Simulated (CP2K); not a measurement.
# CH5GaO (SMILES C[O][GaH2]): PBE0/TZV2P-MOLOPT-PBE0-GTH (core potential)

What is the energy change on altering one bond length of CH5GaO at PBE0/TZV2P-MOLOPT-PBE0-GTH (core potential)? 

The calculation is run with CP2K 2026.2.

### 1 The system as given

CH5GaO has 8 atoms, charge 0, and is taken as a singlet. SMILES: `C[O][GaH2]`. The coordinates come from a PBE0-D4/def2-TZVP relaxation.

Bond lengths: C1–O2 1.402 Å, O2–Ga3 1.782 Å, C1–H4 1.096 Å, C1–H5 1.099 Å, C1–H6 1.096 Å, Ga3–H7 1.565 Å, Ga3–H8 1.555 Å. Angles: C1–O2–Ga3 123.8°, O2–C1–H4 110.0°, O2–C1–H5 113.2°, O2–C1–H6 110.0°, O2–Ga3–H7 115.8°, O2–Ga3–H8 113.9°, H4–C1–H5 107.8°, H4–C1–H6 107.8°, H5–C1–H6 107.8°, H7–Ga3–H8 130.3°.

### 2 A single-point energy at PBE0/TZV2P-MOLOPT-PBE0-GTH (core potential)

calc.inp reads:

```
&GLOBAL
  PROJECT_NAME calc
  RUN_TYPE ENERGY
  PRINT_LEVEL MEDIUM
&END

&FORCE_EVAL
  METHOD Quickstep
  &DFT
    BASIS_SET_FILE_NAME BASIS_MOLOPT_UZH
    BASIS_SET_FILE_NAME BASIS_ADMM_UZH
    POTENTIAL_FILE_NAME POTENTIAL_UZH
    CHARGE 0
    MULTIPLICITY 1
    &QS
      METHOD GPW
      EPS_DEFAULT 1.0E-10
    &END
    &MGRID
      CUTOFF 400
      REL_CUTOFF 50
      NGRIDS 4
    &END
    &POISSON
      PERIODIC NONE
      POISSON_SOLVER MULTIPOLE
    &END
    &SCF
      SCF_GUESS ATOMIC
      EPS_SCF 1.0E-06
      MAX_SCF 150
      ADDED_MOS 5
      &DIAGONALIZATION
        ALGORITHM STANDARD
      &END
      &MIXING
        METHOD DIRECT_P_MIXING
        ALPHA 0.4
      &END
    &END
    &XC
      &XC_FUNCTIONAL
        &PBE
          SCALE_X 0.75
          SCALE_C 1.0
        &END
      &END
      &HF
        FRACTION 0.25
        &SCREENING
          EPS_SCHWARZ 1.0E-09
          SCREEN_ON_INITIAL_P F
        &END
        &INTERACTION_POTENTIAL
          POTENTIAL_TYPE COULOMB
        &END
        &MEMORY
          MAX_MEMORY 1050
        &END
      &END
    &END
    &AUXILIARY_DENSITY_MATRIX_METHOD
      ADMM_TYPE ADMMS
      EXCH_CORRECTION_FUNC PBEX
    &END
    &PRINT
      &MOMENTS
        PERIODIC F
        REFERENCE COM
        MAX_MOMENT 1
      &END
      &MO ON
        ENERGIES T
        OCCUPATION_NUMBERS T
        NDIGITS 6
        &EACH
          QS_SCF 0
        &END
        ADD_LAST NUMERIC
      &END
      &HIRSHFELD OFF
      &END
    &END
  &END
  &SUBSYS
    &CELL
      ABC [angstrom] 10.3 11.4 9.6
      PERIODIC NONE
    &END
    &COORD
      UNIT bohr
      C     -1.1655831     1.8379476    -0.7991652
      O     -1.3328238    -0.5168401     0.4034565
      Ga     1.3288554    -2.4604234     1.0947183
      H     -2.2680493     1.8179165    -2.5522641
      H      0.7827246     2.3738740    -1.2785887
      H     -1.9475517     3.3149576     0.4238656
      H      3.9568975    -1.3847913     0.2700419
      H      0.6457194    -4.9826409     2.4379357
    &END
    &TOPOLOGY
      &CENTER_COORDINATES
      &END
    &END
    &KIND C
      BASIS_SET ORB TZV2P-MOLOPT-PBE0-GTH-q4
      BASIS_SET AUX_FIT admm-tzp-q4
      POTENTIAL GTH-PBE0-q4
    &END
    &KIND O
      BASIS_SET ORB TZV2P-MOLOPT-PBE0-GTH-q6
      BASIS_SET AUX_FIT admm-tzp-q6
      POTENTIAL GTH-PBE0-q6
    &END
    &KIND Ga
      BASIS_SET ORB TZV2P-MOLOPT-PBE0-GTH-q13
      BASIS_SET AUX_FIT admm-tzp-q13
      POTENTIAL GTH-PBE0-q13
    &END
    &KIND H
      BASIS_SET ORB TZV2P-MOLOPT-PBE0-GTH-q1
      BASIS_SET AUX_FIT admm-tzp-q1
      POTENTIAL GTH-PBE0-q1
    &END
  &END
&END
```

On the command line:

```
$ OMP_NUM_THREADS=1 cp2k.psmp -i calc.inp -o calc.out
```

What it wrote:

```text
CP2K| version string:                                       CP2K version 2026.2
[...]
 GLOBAL| Method name                                                        CP2K
[...]
 GLOBAL| Run type                                                         ENERGY
[...]
 DFT| Spin restricted Kohn-Sham (RKS) calculation                            RKS
 DFT| Multiplicity                                                             1
[...]
 DFT| Charge                                                                   0
[...]
 FUNCTIONAL| PBE:
 QS| Method:                                                                 GPW
[...]
 QS| Density cutoff [a.u.]:                                                200.0
[...]
 QS| Relative density cutoff [a.u.]:                                        25.0
[...]
                             - Atoms:                                          8
[...]
                             - Spherical basis functions:                    169
[...]
 Number of electrons:                                                         28
[...]
     1 P_Mix/Diag. 0.40E+00    8.9     2.46936861       -96.9226374996 -9.69E+01
[...]
    16 DIIS/Diag.  0.65E-06    5.5     0.00000030       -99.9654403317 -3.14E-12
  *** SCF run converged in    16 steps ***
[...]
  Overlap energy of the core charge distribution:               0.00000111392110
  Self energy of the core charge distribution:               -159.03626859260794
  Core Hamiltonian energy:                                     46.94090160879326
  Hartree energy:                                              28.92503233018424
  Exchange-correlation energy:                                -13.23182565389009
  Hartree-Fock Exchange energy:                                -3.56328113811358
  Total energy:                                               -99.96544033171300
[...]
                     Mulliken Population Analysis
 #  Atom  Element  Kind  Atomic population                           Net charge
       1     C        1          4.014721                             -0.014721
       2     O        2          6.505349                             -0.505349
       3     Ga       3         12.561697                              0.438303
       4     H        4          0.944828                              0.055172
       5     H        4          0.961103                              0.038897
       6     H        4          0.945130                              0.054870
       7     H        4          1.038967                             -0.038967
       8     H        4          1.028204                             -0.028204
 # Total charge                             28.000000                  0.000000
[...]
  Dipole moment [Debye]
    X=  0.1119738E+01 Y=  0.2541763E+00 Z= -0.2535623E+00  Total=      1.1758883
 ENERGY| Total FORCE_EVAL ( QS ) energy [hartree]            -99.965440331712998
[...]
```

Run time: 1.7 min. Hardware: 1 thread of Intel Xeon at 2.70GHz, shared host; peak memory 1.1 GiB.

### 3 The distorted shape, same level

calc.inp reads:

```
&FORCE_EVAL
  METHOD QUICKSTEP
  &DFT
    BASIS_SET_FILE_NAME BASIS_MOLOPT_UZH
    BASIS_SET_FILE_NAME BASIS_ADMM_UZH
    POTENTIAL_FILE_NAME POTENTIAL_UZH
    # Quickstep
    &QS
      METHOD GPW
      EPS_DEFAULT 1.0E-10
    &END QS
    &MGRID
      CUTOFF 400
      REL_CUTOFF 50
      NGRIDS 4
    &END MGRID
    &POISSON
      PERIODIC NONE
      POISSON_SOLVER MULTIPOLE
    &END POISSON
    &SCF
      SCF_GUESS ATOMIC
      EPS_SCF 1.0E-06
      MAX_SCF 80
      ADDED_MOS 5
      &DIAGONALIZATION
        ALGORITHM STANDARD
      &END DIAGONALIZATION
      &MIXING
        METHOD DIRECT_P_MIXING
        ALPHA 0.4
      &END MIXING
    &END SCF
    &XC
      &XC_FUNCTIONAL
        &PBE
          SCALE_X 0.75
          SCALE_C 1.0
        &END PBE
      &END XC_FUNCTIONAL
      # exact exchange
      &HF
        FRACTION 0.25
        &SCREENING
          EPS_SCHWARZ 1.0E-09
        &END SCREENING
        &MEMORY
          MAX_MEMORY 1050
        &END MEMORY
      &END HF
    &END XC
    &AUXILIARY_DENSITY_MATRIX_METHOD
      ADMM_TYPE ADMMS
      EXCH_CORRECTION_FUNC PBEX
    &END AUXILIARY_DENSITY_MATRIX_METHOD
    # extra output
    &PRINT
      &MOMENTS
        PERIODIC F
        REFERENCE COM
        MAX_MOMENT 1
      &END MOMENTS
      &MO ON
        ENERGIES T
        OCCUPATION_NUMBERS T
        NDIGITS 6
        &EACH
          QS_SCF 0
        &END EACH
        ADD_LAST NUMERIC
      &END MO
      &HIRSHFELD OFF
      &END HIRSHFELD
    &END PRINT
  &END DFT
  # atoms, cell and kinds
  &SUBSYS
    # vacuum box
    &CELL
      ABC 10.5 11.4 9.9
      PERIODIC NONE
    &END CELL
    &COORD
      UNIT bohr
      C     -0.8348716     1.8439570    -0.2732809
      O     -1.0021123    -0.5108308     0.9293409
      Ga     1.6595669    -2.4544141     1.6206027
      H     -2.2680493     1.8179165    -2.5522641
      H      1.1134361     2.3798833    -0.7527044
      H     -1.6168402     3.3209669     0.9497499
      H      4.2876091    -1.3787820     0.7959262
      H      0.9764309    -4.9766315     2.9638200
    &END COORD
    &TOPOLOGY
      &CENTER_COORDINATES
      &END CENTER_COORDINATES
    &END TOPOLOGY
    &KIND C
      BASIS_SET ORB TZV2P-MOLOPT-PBE0-GTH-q4
      BASIS_SET AUX_FIT admm-tzp-q4
      POTENTIAL GTH-PBE0-q4
    &END KIND
    &KIND O
      BASIS_SET ORB TZV2P-MOLOPT-PBE0-GTH-q6
      BASIS_SET AUX_FIT admm-tzp-q6
      POTENTIAL GTH-PBE0-q6
    &END KIND
    &KIND Ga
      BASIS_SET ORB TZV2P-MOLOPT-PBE0-GTH-q13
      BASIS_SET AUX_FIT admm-tzp-q13
      POTENTIAL GTH-PBE0-q13
    &END KIND
    &KIND H
      BASIS_SET ORB TZV2P-MOLOPT-PBE0-GTH-q1
      BASIS_SET AUX_FIT admm-tzp-q1
      POTENTIAL GTH-PBE0-q1
    &END KIND
  &END SUBSYS
&END FORCE_EVAL
&GLOBAL
  PROJECT calc
  RUN_TYPE ENERGY
  PRINT_LEVEL MEDIUM
&END GLOBAL
```

On the command line:

```
$ OMP_NUM_THREADS=1 cp2k.psmp calc.inp > calc.out
```

What it wrote, cut to the lines that bear on the results:

```text
CP2K| version string:                                       CP2K version 2026.2
[...]
 GLOBAL| Method name                                                        CP2K
[...]
 GLOBAL| Run type                                                         ENERGY
[...]
 DFT| Spin restricted Kohn-Sham (RKS) calculation                            RKS
 DFT| Multiplicity                                                             1
[...]
 DFT| Charge                                                                   0
[...]
 FUNCTIONAL| PBE:
 QS| Method:                                                                 GPW
[...]
 QS| Density cutoff [a.u.]:                                                200.0
[...]
 QS| Relative density cutoff [a.u.]:                                        25.0
[...]
                             - Atoms:                                          8
[...]
                             - Spherical basis functions:                    169
[...]
 Number of electrons:                                                         28
[...]
     1 P_Mix/Diag. 0.40E+00   15.7     2.63437912       -96.6550610707 -9.67E+01
[...]
    16 DIIS/Diag.  0.66E-06    5.1     0.00000045       -99.9297606902 -5.63E-12
  *** SCF run converged in    16 steps ***
[...]
  Overlap energy of the core charge distribution:               0.00000081241247
  Self energy of the core charge distribution:               -159.03626859260794
  Core Hamiltonian energy:                                     46.68686044415592
  Hartree energy:                                              29.11952336556619
  Exchange-correlation energy:                                -13.16244601537631
  Hartree-Fock Exchange energy:                                -3.53743070436086
  Total energy:                                               -99.92976069021051
[...]
                     Mulliken Population Analysis
 #  Atom  Element  Kind  Atomic population                           Net charge
       1     C        1          4.055164                             -0.055164
       2     O        2          6.484572                             -0.484572
       3     Ga       3         12.555595                              0.444405
[...]
  Dipole moment [Debye]
    X=  0.1369505E+01 Y=  0.6833589E-01 Z=  0.1313339E+00  Total=      1.3774843
 ENERGY| Total FORCE_EVAL ( QS ) energy [hartree]            -99.929760690210514
[...]
```

It took 1.7 min on 1 thread of Intel Xeon at 2.70GHz, shared host; peak memory 1.1 GiB.

### 4 What came out

Level: PBE0/TZV2P-MOLOPT-PBE0-GTH (core potential).

```
                                                         quantity         value
                                        first shape: total energy  -99.96544 Eh
                                       first shape: dipole moment        1.18 D
                                         first shape: HOMO energy      -7.77 eV
                                         first shape: LUMO energy      -1.17 eV
                                       first shape: HOMO–LUMO gap       6.60 eV
                                    distorted shape: total energy  -99.92976 Eh
                                   distorted shape: dipole moment        1.38 D
                                     distorted shape: HOMO energy      -7.60 eV
                                     distorted shape: LUMO energy      -1.27 eV
                                   distorted shape: HOMO–LUMO gap       6.32 eV
energy change with the C1–H4 bond stretched from 1.096 to 1.425 Å      0.971 eV
```

In words: With the C1–H4 bond stretched from 1.096 to 1.425 Å the energy rises by 0.97 eV (22.4 kcal/mol).
